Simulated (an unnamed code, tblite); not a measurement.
PbSe$_{2}$: GFN2-xTB, run from Python

These are simulated results from tblite 0.8.0, not measurements. The cell was built from a prototype and was relaxed with r2SCAN in plane waves (unnamed code). Not every such cell is a known phase. All runs are without spin polarisation.

Space group P4_2/mnm (No. 136), tetragonal; a = 6.623 Å, c = 4.236 Å in the conventional setting, 30.97 Å³ an atom. Pb has 6 Se at 2.81–2.84 Å; Se has 3 Pb at 2.81–2.84 Å.

tblite solves periodic systems at the zone centre alone, so the script builds a cluster of 2×2×2 conventional cells (48 atoms), which folds in a coarse mesh of k points.

run.py reads:

```python
import json
from ase import Atoms
from ase.build import make_supercell
from ase.units import Bohr, GPa, Hartree
from tblite.interface import Calculator

atoms = Atoms(['Pb', 'Pb', 'Se', 'Se', 'Se', 'Se'],
              cell=[[6.62296282, 0.0, 0.0], [0.0, 6.62296282, 0.0], [0.0, 0.0, 4.23627055]],
              scaled_positions=[[0.0, 0.0, 0.0], [0.5, 0.5, 0.5], [0.30349648, 0.30349648, 0.0], [0.19650352, 0.80349648, 0.5], [0.80349648, 0.19650352, 0.5], [0.69650352, 0.69650352, 0.0]],
              pbc=True)
cluster = make_supercell(atoms, [[2, 0, 0], [0, 2, 0], [0, 0, 2]])
calc = Calculator('GFN2-xTB', cluster.numbers, cluster.positions / Bohr, lattice=cluster.cell[:] / Bohr, periodic=cluster.pbc)
calc.set('temperature', 0.02 / Hartree)
calc.set('max-iter', 150)
res = calc.singlepoint()
levels = res.get('orbital-energies') * Hartree
nv = round(res.get('orbital-occupations').sum() / 2)
cells = len(cluster) // len(atoms)
out = {'energy_per_cell': res.get('energy') * Hartree / cells, 'homo': levels[nv - 1], 'lumo': levels[nv],
       'stress': (-res.get('virial') * Hartree / cluster.get_volume() / GPa).tolist(), 'charges': res.get('charges')[:len(atoms)].tolist(), 'electrons': 2 * nv / cells}
json.dump(out, open('results.json', 'w'))
for key, value in out.items():
    print(key, value)
```

Command: `python run.py`.

Output:

```
------------------------------------------------------------
  cycle        total energy    energy error   density error
------------------------------------------------------------
      1     -140.0083972746  -1.4013108E+02   4.4057032E-01
      2     -140.3635967210  -3.5519945E-01   1.4013257E-01
      3     -140.3922961489  -2.8699428E-02   4.1794615E-02
      4     -140.1478018160   2.4449433E-01   6.6873521E-02
      5     -139.9489134099   1.9888841E-01   8.4777457E-02
      6     -140.3797706651  -4.3085726E-01   2.9770583E-02
      7     -140.3599268939   1.9843771E-02   2.8040897E-02
      8     -140.3824607771  -2.2533883E-02   2.0776349E-02
      9     -140.3935550282  -1.1094251E-02   1.4099875E-02
     10     -140.3930434214   5.1160679E-04   1.3174840E-02
     11     -140.3857516906   7.2917308E-03   2.1517466E-02
     12     -140.3912356172  -5.4839266E-03   1.2776649E-02
     13     -140.3921921434  -9.5652625E-04   1.1743617E-02
     14     -140.3891154448   3.0766986E-03   1.1515676E-02
     15     -140.3898855155  -7.7007073E-04   8.9593960E-03
     16     -140.3923772488  -2.4917333E-03   6.3520277E-03
     17     -140.3942460654  -1.8688166E-03   1.7452842E-03
     18     -140.3939323009   3.1376454E-04   2.7797977E-03
     19     -140.3943321162  -3.9981537E-04   1.2366764E-03
     20     -140.3943309474   1.1688431E-06   1.1975251E-03
     21     -140.3942346300   9.6317417E-05   1.6187525E-03
     22     -140.3940718494   1.6278053E-04   2.2057769E-03
     23     -140.3942974025  -2.2555309E-04   1.1041058E-03
     24     -140.3943712859  -7.3883369E-05   3.8435823E-04
     25     -140.3943769032  -5.6172576E-06   3.0675315E-04
     26     -140.3943762349   6.6827999E-07   3.0801075E-04
     27     -140.3943778217  -1.5868260E-06   2.3372610E-04
     28     -140.3943792525  -1.4307579E-06   1.0320899E-04
     29     -140.3943794052  -1.5276032E-07   9.1678520E-05
     30     -140.3943793615   4.3718103E-08   8.5941680E-05
     31     -140.3943794065  -4.5021210E-08   6.2177382E-05
     32     -140.3943794985  -9.1938062E-08   2.6973896E-05
     33     -140.3943795095  -1.1075144E-08   1.6064931E-05
------------------------------------------------------------

energy_per_cell -477.54070706069916
homo -9.917161909118773
lumo -9.908833968085444
stress [[1.8664210909020411, -8.728475724166032e-06, -3.052578995760901e-07], [-8.72847572408463e-06, 1.8664210804020702, -3.0524734121425264e-07], [-3.0525789960342497e-07, -3.052473412381033e-07, 3.878517892525111]]
charges [0.5010053989943808, 0.5010244493272689, -0.250509628467107, -0.2504995888969636, -0.25050089031842304, -0.25047666346906905]
electrons 32.0
```

The cycle table is in hartree for the whole cluster, and the lines after it are in eV (the energy for one cell). The printed stress is in GPa and positive in compression, and the pressure is its mean diagonal.

GFN2-xTB gives a level spacing of 0.01 eV, too small to call a gap. On the same cell, plane-wave PBE (unnamed code, 4×4×6 k points and the special points) gives no gap (an overlap of 0.09 eV at the points read) and r2SCAN no gap (an overlap of 0.07 eV at the points read); on shared hosts these took about 18 and 39 core-seconds on the 6-atom cell. Spin-orbit coupling, left out in all these runs, can cut or reorder the gap by tenths of an eV, up to about 1 eV with Pb or Bi.

The same script was run on cells scaled at fixed shape and fractional coordinates:

```
volume (Å³/atom)  energy (meV/atom)  pressure (GPa, positive in compression)  gap (eV)
           27.25              124.2                                     8.66      0.07
           29.11               44.6                                     5.20      0.02
           30.97                0.0                                     2.54      0.01
           32.83              -17.6                                     0.52      0.01
           34.69              -14.7                                    -0.95      0.01
```

A Birch-Murnaghan fit puts the minimum at 33.44 Å³/atom, 8.0 % above the given cell, with a bulk modulus of 29.1 GPa at fixed shape.

xTB was fitted mostly to molecules, and a small cluster samples few k points, so gaps, pressures and kinks along a curve can be far from a solid's.

Spin-orbit coupling is left out; in compounds of Pb, Bi, Tl or Hg it can lower a gap by up to about 1 eV, split its edges or invert the bands.
